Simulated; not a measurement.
# ZrHS2: the cost of one run

Program: an electronic-structure code. Level of theory: DFT PBE+D3(BJ), scalar-relativistic, plane waves, PAW. These are calculated values, not measurements.

6 further runs of the same task are left out: 1 that didn't finish, 5 set aside as unsound or not needed.

### 1 The system as given

Symmetry: P-3m1, No. 164, trigonal system. Conventional cell: a = 3.636 Å, b = 3.636 Å, c = 5.722 Å, α = 90.00°, β = 90.00°, γ = 120.00°. Zr (site symmetry -3m) has 6 S at 2.56 Å as nearest neighbours. S (site symmetry 3m) has 3 Zr at 2.56 Å as nearest neighbours.

Structure file:

```
CELL_PARAMETERS angstrom
3.63577 0.00000 0.00000
-1.81789 3.14867 0.00000
0.00000 0.00000 5.72188
ATOMIC_POSITIONS crystal
Zr 0.00000 0.00000 0.00000
S 0.33333 0.66667 0.25523
S 0.66667 0.33333 0.74477
```

It is the result of an earlier relaxation at this level (volume 21.83 Å³/atom; gap on the mesh: 0.70 eV).

### 3 Setting up the map

Atoms count from 1 in the order of the input.

H is moved over the surface cell; relaxed at each place: the height of the adsorbate's atoms; substrate rigid; the origin of the map has the adsorbate above S3.

The axes are (1) position of H4 along the first surface vector, from above S3: 6 values from 0.000 to 0.833, periodic; (2) position of H4 along the second surface vector, from above S3: 6 values from 0.000 to 0.833, periodic.

Relaxed at each point: the height of the adsorbate's atoms; substrate rigid. Points are written as (first, second).

The two vectors of the plane (Å): (3.649, 0.000, 0.000); (-1.824, 3.160, 0.000).

(The set-up runs are not shown.)

### 4 Grid point (0/6, 0/6) of the map's two axes

Input file input.yaml:

```yaml
crystal:
  lattice:
    - [3.6488385572, 0.0, 0.0]
    - [-1.8244192786, 3.1599868848, 0.0]
    - [0.0, 0.0, 18.4171502199]
  atoms:
    - { symbol: S, position: [0.6666666667, 0.3333333333, 0.2171888676] }
    - { symbol: Zr, position: [0.0, 0.0, 0.2963854367] }
    - { symbol: S, position: [0.3333333333, 0.6666666667, 0.3755820058] }
    - { symbol: H, position: [0.3333333333, 0.6666666667, 0.4494262207], spin: 1.0 }
basis:
  ecutwfc: 420
kpoints:
  mp_grid: { grid: [9, 9, 1] }
hamiltonian:
  xc: pbe
  pseudopotentials: { kind: paw, paw: { folder: soft_1 } }
  dispersion: d3bj
scf:
  occupations: { method: gaussian, width: 0.05 }
output:
  forces: true
  eigenvalues: true
  populations: true
magnetization:
  spin_polarized: true
relax:
  adjacent_minimum: "off"
  f_tol: 0.025
  max_steps: 16
  constraints: [{ sites: [0, 1, 2] }, { sites: [3], fix: xy }]
efield:
  axis: 3
  dipole_correction: true
  ramp_width: 0.04
```

On the command line:

```
$ dft run input.yaml --threads 1 --pin off --max-ram 3072MiB --backend cpu --events-out ev --progress --plain --runs-dir out
```

**Question.** How long does this run take on 1 thread of Arm Neoverse N1, shared host, and how much memory does it need?

About 1.9 min, with a peak of 0.42 GiB.
